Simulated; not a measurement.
# C3H7BS: molecular dynamics

Purpose: to follow the molecule's vibrations and see whether its bonds hold. The start is relaxed first. Runs: 40 steps of 2 fs at constant energy, with velocities drawn for 700 K; 250 steps of 0.25 fs at constant energy, with velocities drawn for 1000 K. SMILES of the start: SC1CBC1.

Method: RKS PBE0/STO-3G.

## Step 1: The starting structure

Bond lengths: S1–C2 1.782 Å, C2–C3 1.505 Å, C3–B4 1.626 Å, C2–C5 1.518 Å, B4–C5 1.604 Å, S1–H6 1.455 Å, C2–H7 1.138 Å, C3–H8 1.046 Å, C3–H9 1.152 Å, B4–H10 1.141 Å, C5–H11 1.115 Å, C5–H12 1.138 Å. Angles (14 of 22 angles, heavy atoms first): S1–C2–C3 111.2°, S1–C2–C5 114.8°, C3–C2–C5 90.0°, C2–C3–B4 93.2°, C3–B4–C5 82.9°, C2–C5–B4 93.6°, S1–C2–H7 113.0°, C3–C2–H7 113.5°, C5–C2–H7 112.4°, C2–S1–H6 93.3°, C2–C3–H8 116.5°, C2–C3–H9 108.5°, B4–C3–H8 115.3°, B4–C3–H9 108.9°.

As a file:

```xyz
12

S    -1.6877    0.0291    1.4020
C    -0.0321    0.0226    0.7438
C     0.2123   -1.1996   -0.0996
B     0.5594   -0.3273   -1.4271
C     0.1707    0.9038   -0.4759
H    -1.5714    1.3887    1.9063
H     0.7639    0.1928    1.5389
H    -0.5877   -1.8657   -0.1985
H     1.1737   -1.7136    0.2717
H     0.7644   -0.5263   -2.5321
H    -0.7574    1.4525   -0.7586
H     1.0689    1.5880   -0.3370
```

## Step 2: Preparing the start

Input file input.yaml:

```yaml
crystal:
  periodic: [false, false, false]
  atoms:
    - { symbol: S, position_ang: [-1.6877, 0.0291, 1.402] }
    - { symbol: C, position_ang: [-0.0321, 0.0226, 0.7438] }
    - { symbol: C, position_ang: [0.2123, -1.1996, -0.0996] }
    - { symbol: B, position_ang: [0.5594, -0.3273, -1.4271] }
    - { symbol: C, position_ang: [0.1707, 0.9038, -0.4759] }
    - { symbol: H, position_ang: [-1.5714, 1.3887, 1.9063] }
    - { symbol: H, position_ang: [0.7639, 0.1928, 1.5389] }
    - { symbol: H, position_ang: [-0.5877, -1.8657, -0.1985] }
    - { symbol: H, position_ang: [1.1737, -1.7136, 0.2717] }
    - { symbol: H, position_ang: [0.7644, -0.5263, -2.5321] }
    - { symbol: H, position_ang: [-0.7574, 1.4525, -0.7586] }
    - { symbol: H, position_ang: [1.0689, 1.588, -0.337] }
basis:
  gaussian: { orbitals: STO-3G }
hamiltonian:
  xc: pbe0
relax:
  f_tol: 0.02
  max_steps: 40
scf:
  lower_state_search: "off"
```

The run is started by

```
$ dft run input.yaml --threads 1 --pin off --max-ram 2048MiB --backend cpu --events-out ev --progress --plain --runs-dir out
```

What it wrote, cut to the lines that bear on the results:

```text
Warning: RAYON_NUM_THREADS=1 ignored (pool sized by the plan → 1); use --threads N
[...]
Functional definition: PBE0
[...]
527 factors; integrals over basis functions are off by at most 1.4e-5 eV
[...]
mean field -14560.19542096 eV, -535.0773124653 hartree, gradient 8.2e-6 eV, S^2 0.000000; 0 other end points of the search recorded, 0 dependent functions left out
[...]
reference -14560.19543826 eV, -535.0773131012 hartree; 23, 23 occupied and 13, 13 virtual orbitals, 527 factors
relax step   1: F+E_penalty+E_count = -14560.19542096 eV  Δ(F+E_penalty+E_count) = +0.000e0 eV  max|allowed force component| = 5.292e0 eV/Å  Δτ_max = 0.0000 Å  (12 SCF iters, accepted)
[...]
relax step   4: F+E_penalty+E_count = -14561.07120166 eV  Δ(F+E_penalty+E_count) = -1.101e-2 eV  max|allowed force component| = 2.719e-1 eV/Å  Δτ_max = 0.0229 Å  (19 SCF iters, accepted)
[...]
relax step   7: F+E_penalty+E_count = -14561.08568861 eV  Δ(F+E_penalty+E_count) = -4.802e-3 eV  max|allowed force component| = 2.140e-1 eV/Å  Δτ_max = 0.0684 Å  (18 SCF iters, accepted)
[...]
relax step  10: F+E_penalty+E_count = -14561.10720243 eV  Δ(F+E_penalty+E_count) = -4.731e-3 eV  max|allowed force component| = 5.092e-1 eV/Å  Δτ_max = 0.1848 Å  (17 SCF iters, accepted)
[...]
relax step  13: F+E_penalty+E_count = -14561.12078385 eV  Δ(F+E_penalty+E_count) = -9.228e-4 eV  max|allowed force component| = 2.928e-2 eV/Å  Δτ_max = 0.0091 Å  (13 SCF iters, accepted)
[...]
relax step  15: F+E_penalty+E_count = -14561.12087508 eV  Δ(F+E_penalty+E_count) = -9.123e-5 eV  max|allowed force component| = 9.635e-3 eV/Å  Δτ_max = 0.0071 Å  (12 SCF iters, accepted)
Total energy: -14561.12089276 eV, -535.1113229269 hartree
Atom 0 at    -1.564591     0.102352     1.679708 Å, force    -0.001645     0.000752     0.000860 eV/Å
Atom 1 at    -0.037561     0.050613     0.697511 Å, force     0.005370     0.000875     0.001885 eV/Å
Atom 2 at     0.172989    -1.254180    -0.151870 Å, force    -0.000260    -0.001752    -0.002125 eV/Å
Atom 3 at     0.704904    -0.312603    -1.297549 Å, force    -0.008681     0.001442     0.009635 eV/Å
Atom 4 at     0.087376     0.952547    -0.592048 Å, force    -0.000294     0.001084    -0.003601 eV/Å
Atom 5 at    -1.304496     1.324334     2.207479 Å, force    -0.000039    -0.000859     0.000658 eV/Å
Atom 6 at     0.840699     0.215664     1.344423 Å, force    -0.001417     0.000292     0.001183 eV/Å
Atom 7 at    -0.796643    -1.706526    -0.414336 Å, force    -0.000057     0.000965    -0.000519 eV/Å
Atom 8 at     0.810468    -2.038431     0.276926 Å, force    -0.000092     0.001682    -0.000815 eV/Å
Atom 9 at     1.413532    -0.470355    -2.220030 Å, force     0.006926    -0.000961    -0.006798 eV/Å
Atom 10 at    -0.909794     1.196213    -0.991520 Å, force     0.000088    -0.001250    -0.000171 eV/Å
Atom 11 at     0.660119     1.885371    -0.504793 Å, force     0.000101    -0.002270    -0.000194 eV/Å
Dipole moment:     0.100664     0.118886    -0.016687 e Å
Checks for a lower state left out: stability, starts, cluster_reference, orbital_swaps, neighbouring_geometries, increment
```

It took 24 s on 1 thread of Arm Neoverse V2, shared host; peak memory 0.12 GiB.

Step by step:

```csv
step,energy from step 1 (eV),largest force component (eV/Å)
1,0.0000,5.2919
2,-0.7355,1.6176
3,-0.8648,0.5389
4,-0.8758,0.2719
5,-0.8809,0.1351
6,-0.8855,0.1331
7,-0.8903,0.2140
8,-0.8996,0.4207
9,-0.9070,0.3313
10,-0.9118,0.5092
11x,-0.9025,0.6314
12,-0.9244,0.1171
13,-0.9254,0.0293
14x,-0.9254,0.0396
15,-0.9255,0.0096
```

Step 1 is the start. 2 steps were tried and not accepted (marked x).

After: Bond lengths: S1–C2 1.816 Å, C2–C3 1.571 Å, C3–B4 1.575 Å, C2–C5 1.579 Å, B4–C5 1.575 Å, S1–H6 1.356 Å, C2–H7 1.103 Å, C3–H8 1.102 Å, C3–H9 1.098 Å, B4–H10 1.174 Å, C5–H11 1.101 Å, C5–H12 1.098 Å. Angles (14 of 22 angles, heavy atoms first): S1–C2–C3 115.4°, S1–C2–C5 119.5°, C3–C2–C5 91.3°, C2–C3–B4 86.7°, C3–B4–C5 91.3°, C2–C5–B4 86.4°, S1–C2–H7 110.4°, C3–C2–H7 109.5°, C5–C2–H7 109.3°, C2–S1–H6 94.3°, C2–C3–H8 110.6°, C2–C3–H9 117.4°, B4–C3–H8 111.7°, B4–C3–H9 121.0°.

## Step 3: Run 1

40 steps of 2 fs at constant energy, with velocities drawn for 700 K, from the relaxed start.

Input file input.yaml:

```yaml
crystal:
  periodic: [false, false, false]
  atoms:
    - { symbol: S, position_ang: [-1.564591, 0.102352, 1.679708] }
    - { symbol: C, position_ang: [-0.037561, 0.050613, 0.697511] }
    - { symbol: C, position_ang: [0.172989, -1.25418, -0.15187] }
    - { symbol: B, position_ang: [0.704904, -0.312603, -1.297549] }
    - { symbol: C, position_ang: [0.087376, 0.952547, -0.592048] }
    - { symbol: H, position_ang: [-1.304496, 1.324334, 2.207479] }
    - { symbol: H, position_ang: [0.840699, 0.215664, 1.344423] }
    - { symbol: H, position_ang: [-0.796643, -1.706526, -0.414336] }
    - { symbol: H, position_ang: [0.810468, -2.038431, 0.276926] }
    - { symbol: H, position_ang: [1.413532, -0.470355, -2.22003] }
    - { symbol: H, position_ang: [-0.909794, 1.196213, -0.99152] }
    - { symbol: H, position_ang: [0.660119, 1.885371, -0.504793] }
basis:
  gaussian: { orbitals: STO-3G }
hamiltonian:
  xc: pbe0
md:
  timestep: 2.0
  n_steps: 40
  ensemble: nve
  temperature: 700.0
  initial_velocities: maxwell_boltzmann
  seed: 751475
scf:
  lower_state_search: "off"
```

The run is started by

```
$ dft run input.yaml --threads 1 --pin off --max-ram 2048MiB --backend cpu --events-out ev --progress --plain --runs-dir out
```

What it wrote, cut to the lines that bear on the results:

```text
Warning: RAYON_NUM_THREADS=1 ignored (pool sized by the plan → 1); use --threads N
[...]
[... 1 set-up line as earlier in the session ...]
[...]
526 factors; integrals over basis functions are off by at most 1.2e-5 eV
[...]
mean field -14561.12087736 eV, -535.1113223607 hartree, gradient 5.1e-6 eV, S^2 0.000000; 0 other end points of the search recorded, 0 dependent functions left out
[...]
reference -14561.12089503 eV, -535.1113230101 hartree; 23, 23 occupied and 13, 13 virtual orbitals, 526 factors
md step     0: t =     0.00 fs  T =   700.0 K  F+E_penalty+E_count = -14561.12087736 eV  E_kin = 0.904820 eV  conserved = -14560.21605737 eV  (11 SCF iters)
[...]
md step    10: t =    20.00 fs  T =   364.3 K  F+E_penalty+E_count = -14560.64090371 eV  E_kin = 0.470849 eV  conserved = -14560.17005431 eV  (17 SCF iters)
[...]
Atom 3 at     0.268604    -0.361297    -1.367780 Å, force     1.251293     1.710914     4.205738 eV/Å
Atom 4 at     0.210053     0.938481    -0.418196 Å, force    -1.334268     1.538295    -2.125061 eV/Å
Atom 5 at    -1.466451     1.361357     2.153059 Å, force     0.239593    -0.981490    -0.635422 eV/Å
Atom 6 at     0.885348     0.207236     1.583440 Å, force    -0.905044    -0.099513    -0.513492 eV/Å
Atom 7 at    -0.340319    -2.057853    -0.046446 Å, force     0.920037     0.966293     0.428652 eV/Å
Atom 8 at     1.410895    -1.699093     0.027134 Å, force    -0.670679     0.747606     0.411513 eV/Å
Atom 9 at     0.320713    -0.673443    -2.407434 Å, force    -0.149759    -0.528207    -3.362568 eV/Å
Atom 10 at    -0.770180     1.469197    -0.565010 Å, force     0.971623     0.170121    -0.068610 eV/Å
Atom 11 at     1.044086     1.678220    -0.430317 Å, force    -0.477695    -0.457504    -0.049594 eV/Å
Dipole moment:     0.152791     0.113007     0.007625 e Å
Checks for a lower state left out: stability, starts, cluster_reference, orbital_swaps, neighbouring_geometries, increment
```

Wall time 58 s (1 thread of Arm Neoverse V2, shared host); peak memory 0.09 GiB.

## Step 4: What the atoms did

One step in 2; energies are changes from step 0:

```csv
time (fs),T (K),potential energy change (meV/atom),total energy change (meV/atom)
0.0,700,0.0,0.00
4.0,395,37.2,4.37
8.0,193,62.7,8.00
12.0,395,37.7,4.76
16.0,466,28.5,3.33
20.0,364,40.0,3.83
24.0,265,53.5,6.63
28.0,373,39.9,4.74
32.0,384,36.4,2.35
36.0,318,43.3,2.08
40.0,313,45.2,3.53
44.0,330,46.0,6.15
48.0,386,37.9,4.12
52.0,358,40.6,3.74
56.0,387,38.6,4.81
60.0,391,39.6,6.30
64.0,248,53.2,4.48
68.0,331,41.1,1.28
72.0,481,25.3,1.74
76.0,373,40.9,5.65
80.0,213,61.0,8.52
```

time (fs), T (K) and a bar:
```
      0.0        700 ##############################
      4.0        395 ############
      6.0        290 #####
     10.0        331 ########
     14.0        427 ##############
     18.0        385 ###########
     20.0        364 ##########
     24.0        265 ####
     28.0        373 ##########
     32.0        384 ###########
     34.0        232 ##
     38.0        268 ####
     42.0        377 ###########
     46.0        435 ##############
     48.0        386 ###########
     52.0        358 ##########
     56.0        387 ###########
     60.0        391 ############
     62.0        365 ##########
     66.0        198 
     70.0        321 #######
     74.0        433 ##############
     76.0        373 ##########
     80.0        213 #
```

## Step 5: Snapshots as a file

Positions (Å) and forces (eV/Å):

```xyz
12
time_fs=10.0 T=331 dE=0.5052
S    -1.540    0.072    1.656   -1.944    0.657    1.272
C    -0.073    0.086    0.721    0.671   -0.319   -2.144
C     0.132   -1.222   -0.107    2.342    0.652   -0.707
B     0.707   -0.360   -1.311   -3.101    1.336    1.476
C     0.096    1.006   -0.581    1.612   -1.721    0.113
H    -1.417    1.367    2.081   -0.089   -0.335   -0.017
H     0.805    0.187    1.349    0.615    0.362    0.403
H    -0.703   -1.843   -0.380   -1.064   -0.245    0.020
H     0.911   -1.863    0.291    0.150   -0.677    0.580
H     1.146   -0.697   -2.315    0.807    0.123   -0.768
H    -0.834    1.451   -0.947   -0.247   -0.321   -0.323
H     0.810    1.816   -0.440    0.249    0.487    0.096
12
time_fs=20.0 T=364 dE=0.4800
S    -1.562    0.052    1.660   -0.088    0.935   -0.196
C    -0.032    0.112    0.663   -0.950   -0.151    1.537
C     0.201   -1.228   -0.085   -0.573    1.406    0.380
B     0.551   -0.333   -1.313    1.495   -0.217    0.786
C     0.200    0.992   -0.575   -1.496   -0.501   -0.746
H    -1.563    1.384    2.009    0.085   -0.602   -0.151
H     0.780    0.334    1.326    1.109   -0.043    0.934
H    -0.753   -1.696   -0.184   -1.298   -0.858   -0.446
H     0.819   -1.916    0.458    1.077   -0.741   -0.136
H     1.087   -0.574   -2.274    0.502   -0.281   -1.727
H    -0.710    1.386   -1.027   -0.544    0.478    0.026
H     0.889    1.802   -0.413    0.681    0.576   -0.261
12
time_fs=30.0 T=396 dE=0.4341
S    -1.591    0.042    1.657    0.910    1.454   -0.443
C     0.024    0.140    0.747   -0.795   -0.839   -1.003
C     0.207   -1.234   -0.037    0.878    2.192   -2.253
B     0.535   -0.344   -1.365   -0.892    0.144    2.602
C     0.223    0.997   -0.609   -0.663   -1.100    0.927
H    -1.649    1.394    1.955    0.042   -0.845   -0.117
H     0.852    0.316    1.418    0.700    0.250    0.771
H    -0.742   -1.711   -0.165   -1.169   -0.752   -0.063
H     0.943   -1.985    0.211    0.514   -0.285    0.837
H     0.877   -0.429   -2.435    0.604   -0.775   -1.567
H    -0.680    1.499   -0.954   -0.454    0.216   -0.111
H     1.029    1.729   -0.634    0.325    0.339    0.421
12
time_fs=40.0 T=313 dE=0.5430
S    -1.595    0.050    1.637    0.667    1.256   -0.141
C     0.065    0.127    0.819   -2.086   -0.366   -3.010
C     0.223   -1.192   -0.097    1.585    0.240    2.050
B     0.513   -0.370   -1.384   -1.935    1.361    2.843
C     0.196    0.987   -0.589    1.146   -0.726    1.397
H    -1.699    1.402    1.950    0.252   -0.999   -0.240
H     0.858    0.305    1.556    0.395    0.012   -0.114
H    -0.654   -1.825   -0.118   -0.791   -0.240   -0.122
H     1.023   -1.821    0.304    0.338   -0.423   -0.206
H     0.691   -0.686   -2.432    0.712   -0.413   -2.317
H    -0.664    1.612   -0.836   -0.352   -0.021   -0.234
H     1.079    1.641   -0.568    0.069    0.319    0.096
12
time_fs=50.0 T=357 dE=0.4942
S    -1.579    0.064    1.605   -0.198    1.169    0.262
C     0.007    0.092    0.735    1.239    0.103    2.111
C     0.303   -1.190   -0.043   -1.140   -1.494   -1.071
B     0.400   -0.352   -1.373    0.917    0.853    3.789
C     0.214    0.970   -0.492   -0.747    0.988   -2.220
H    -1.587    1.420    1.939    0.124   -1.145   -0.307
H     0.852    0.277    1.425   -0.354    0.087    0.303
H    -0.607   -1.816   -0.108    0.303   -0.368    0.194
H     1.157   -1.815    0.266   -0.255    0.154    0.035
H     0.661   -0.725   -2.372    0.333   -0.392   -2.959
H    -0.667    1.546   -0.802   -0.125    0.308    0.087
H     1.053    1.683   -0.398   -0.097   -0.264   -0.224
12
time_fs=60.0 T=391 dE=0.4747
S    -1.570    0.081    1.573   -0.995    1.330    0.685
C     0.007    0.061    0.753    1.468    0.262    1.124
C     0.317   -1.276   -0.027    0.180   -0.073   -0.538
B     0.388   -0.334   -1.322   -0.463    0.704    2.667
C     0.176    1.007   -0.507    0.397   -0.643    0.747
H    -1.384    1.421    1.920   -0.470   -1.169   -0.115
H     0.767    0.310    1.545   -0.167   -0.401   -0.800
H    -0.474   -2.081    0.019    0.630    0.953   -0.171
H     1.282   -1.778    0.255   -0.684    0.574   -0.132
H     0.426   -0.383   -2.414    0.274   -0.917   -3.160
H    -0.703    1.645   -0.735    0.377   -0.303   -0.112
H     1.078    1.655   -0.404   -0.549   -0.317   -0.195
12
time_fs=70.0 T=321 dE=0.5862
S    -1.588    0.102    1.552    0.082    0.890    0.932
C     0.065    0.035    0.818    0.083    0.298   -0.691
C     0.343   -1.298   -0.061    0.435    0.874    1.025
B     0.360   -0.305   -1.324   -0.831   -0.756    2.852
C     0.153    0.986   -0.485    1.377    0.337    0.527
H    -1.421    1.401    2.042   -0.175   -1.134   -0.433
H     0.915    0.205    1.557   -1.112   -0.009   -0.696
H    -0.379   -2.180    0.045    1.006    1.405   -0.329
H     1.368   -1.612    0.271   -0.773   -0.291   -0.647
H     0.277   -0.482   -2.397    0.073   -0.597   -3.278
H    -0.704    1.652   -0.764    0.409   -0.696    0.498
H     1.068    1.635   -0.504   -0.574   -0.323    0.239
12
time_fs=80.0 T=213 dE=0.7322
S    -1.609    0.116    1.544    0.487    0.168    0.430
C     0.084    0.023    0.806    1.112    0.835    2.246
C     0.410   -1.195   -0.060   -1.444   -4.070   -0.966
B     0.269   -0.361   -1.368    1.251    1.711    4.206
C     0.210    0.939   -0.418   -1.334    1.538   -2.125
H    -1.466    1.361    2.153    0.240   -0.982   -0.635
H     0.885    0.207    1.583   -0.905   -0.100   -0.513
H    -0.340   -2.058   -0.046    0.920    0.966    0.429
H     1.411   -1.699    0.027   -0.671    0.748    0.411
H     0.321   -0.673   -2.407   -0.150   -0.528   -3.363
H    -0.770    1.469   -0.565    0.972    0.170   -0.069
H     1.044    1.678   -0.430   -0.478   -0.458   -0.050
```

Reading of run 1. The temperature starts at 700 K and averages 355 K in the second half, where it ranges from 198 to 481 K. About half is expected from a start at a minimum: kinetic energy passes into potential energy until both shares match. The total energy strays from its start by at most 8.52 meV/atom, 22 % of the mean kinetic energy, which is poor: the step of 2 fs is too long for the fastest motion. No bond forms or breaks.

## Step 6: Run 2

250 steps of 0.25 fs at constant energy, with velocities drawn for 1000 K, from the relaxed start.

Changes to input.yaml since step 3:

```diff
@@ -20,8 +20,8 @@
 md:
-  timestep: 2.0
-  n_steps: 40
+  timestep: 0.25
+  n_steps: 250
   ensemble: nve
-  temperature: 700.0
+  temperature: 1000.0
   initial_velocities: maxwell_boltzmann
-  seed: 751475
+  seed: 300623
 scf:
```

The run is started by

```
$ dft run input.yaml --threads 1 --pin off --max-ram 2048MiB --backend cpu --events-out ev --progress --plain --runs-dir out
```

What it wrote, cut to the lines that bear on the results:

```text
Warning: RAYON_NUM_THREADS=1 ignored (pool sized by the plan → 1); use --threads N
[...]
[... 1 set-up line as earlier in the session ...]
[...]
526 factors; integrals over basis functions are off by at most 1.2e-5 eV
[...]
mean field -14561.12087736 eV, -535.1113223607 hartree, gradient 5.1e-6 eV, S^2 0.000000; 0 other end points of the search recorded, 0 dependent functions left out
[...]
reference -14561.12089503 eV, -535.1113230101 hartree; 23, 23 occupied and 13, 13 virtual orbitals, 526 factors
md step     0: t =     0.00 fs  T =  1000.0 K  F+E_penalty+E_count = -14561.12087736 eV  E_kin = 1.292600 eV  conserved = -14559.82827737 eV  (11 SCF iters)
[...]
md step    18: t =     4.50 fs  T =   452.6 K  F+E_penalty+E_count = -14560.41220229 eV  E_kin = 0.585080 eV  conserved = -14559.82712218 eV  (13 SCF iters)
[...]
md step    36: t =     9.00 fs  T =   359.7 K  F+E_penalty+E_count = -14560.29194040 eV  E_kin = 0.464920 eV  conserved = -14559.82702069 eV  (12 SCF iters)
[...]
md step    54: t =    13.50 fs  T =   553.3 K  F+E_penalty+E_count = -14560.54197001 eV  E_kin = 0.715252 eV  conserved = -14559.82671761 eV  (12 SCF iters)
[...]
md step    72: t =    18.00 fs  T =   433.8 K  F+E_penalty+E_count = -14560.38740141 eV  E_kin = 0.560789 eV  conserved = -14559.82661247 eV  (13 SCF iters)
md step    73: t =    18.25 fs  T =   419.8 K  F+E_penalty+E_count = -14560.36925062 eV  E_kin = 0.542614 eV  conserved = -14559.82663680 eV  (13 SCF iters)
```

## Step 7: The log goes on: dynamics from the start

Output, continued, cut to the lines that bear on the results:

```text
md step    74: t =    18.50 fs  T =   412.9 K  F+E_penalty+E_count = -14560.36047435 eV  E_kin = 0.533750 eV  conserved = -14559.82672419 eV  (13 SCF iters)
[...]
md step    98: t =    24.50 fs  T =   397.8 K  F+E_penalty+E_count = -14560.34122718 eV  E_kin = 0.514152 eV  conserved = -14559.82707543 eV  (13 SCF iters)
[...]
md step   122: t =    30.50 fs  T =   471.5 K  F+E_penalty+E_count = -14560.43675845 eV  E_kin = 0.609489 eV  conserved = -14559.82726975 eV  (19 SCF iters)
[...]
md step   146: t =    36.50 fs  T =   534.2 K  F+E_penalty+E_count = -14560.51777087 eV  E_kin = 0.690467 eV  conserved = -14559.82730365 eV  (19 SCF iters)
[...]
md step   170: t =    42.50 fs  T =   292.6 K  F+E_penalty+E_count = -14560.20486416 eV  E_kin = 0.378233 eV  conserved = -14559.82663071 eV  (12 SCF iters)
md step   171: t =    42.75 fs  T =   296.1 K  F+E_penalty+E_count = -14560.20945544 eV  E_kin = 0.382787 eV  conserved = -14559.82666830 eV  (12 SCF iters)
md step   172: t =    43.00 fs  T =   305.2 K  F+E_penalty+E_count = -14560.22116457 eV  E_kin = 0.394442 eV  conserved = -14559.82672303 eV  (12 SCF iters)
```

## Step 8: The log goes on: dynamics from the start

Output, continued, cut to the lines that bear on the results:

```text
md step   173: t =    43.25 fs  T =   319.0 K  F+E_penalty+E_count = -14560.23908908 eV  E_kin = 0.412297 eV  conserved = -14559.82679177 eV  (12 SCF iters)
[...]
md step   192: t =    48.00 fs  T =   531.4 K  F+E_penalty+E_count = -14560.51346731 eV  E_kin = 0.686839 eV  conserved = -14559.82662788 eV  (13 SCF iters)
[...]
md step   211: t =    52.75 fs  T =   524.0 K  F+E_penalty+E_count = -14560.50394069 eV  E_kin = 0.677364 eV  conserved = -14559.82657703 eV  (13 SCF iters)
[...]
md step   230: t =    57.50 fs  T =   377.9 K  F+E_penalty+E_count = -14560.31473789 eV  E_kin = 0.488488 eV  conserved = -14559.82624945 eV  (13 SCF iters)
[...]
md step   249: t =    62.25 fs  T =   461.9 K  F+E_penalty+E_count = -14560.42358733 eV  E_kin = 0.597008 eV  conserved = -14559.82657966 eV  (12 SCF iters)
[...]
Atom 4 at     0.091035     0.909515    -0.659125 Å, force    -1.938749     4.690370    -0.211693 eV/Å
Atom 5 at    -1.340272     1.300514     2.255579 Å, force     0.189772     0.461095     0.139158 eV/Å
Atom 6 at     0.889538     0.224621     1.314038 Å, force    -1.512461    -0.000235    -0.825967 eV/Å
Atom 7 at    -0.728124    -1.613345    -0.669186 Å, force    -0.468798    -0.008590     0.829199 eV/Å
Atom 8 at     0.733554    -2.102369     0.232024 Å, force    -0.125151     0.326012     0.192818 eV/Å
Atom 9 at     1.507151    -0.405042    -2.022814 Å, force     1.643009    -0.361440    -2.132027 eV/Å
Atom 10 at    -0.880661     1.273128    -1.226538 Å, force     1.896981    -0.837336     1.766208 eV/Å
Atom 11 at     0.796954     1.809622    -0.620523 Å, force    -1.213636    -1.007819     0.147788 eV/Å
Dipole moment:     0.060098     0.156529    -0.049741 e Å
Checks for a lower state left out: stability, starts, cluster_reference, orbital_swaps, neighbouring_geometries, increment
```

Run time: 5.9 min. Hardware: 1 thread of Arm Neoverse V2, shared host; peak memory 0.09 GiB.

[end of part 1 of 2]
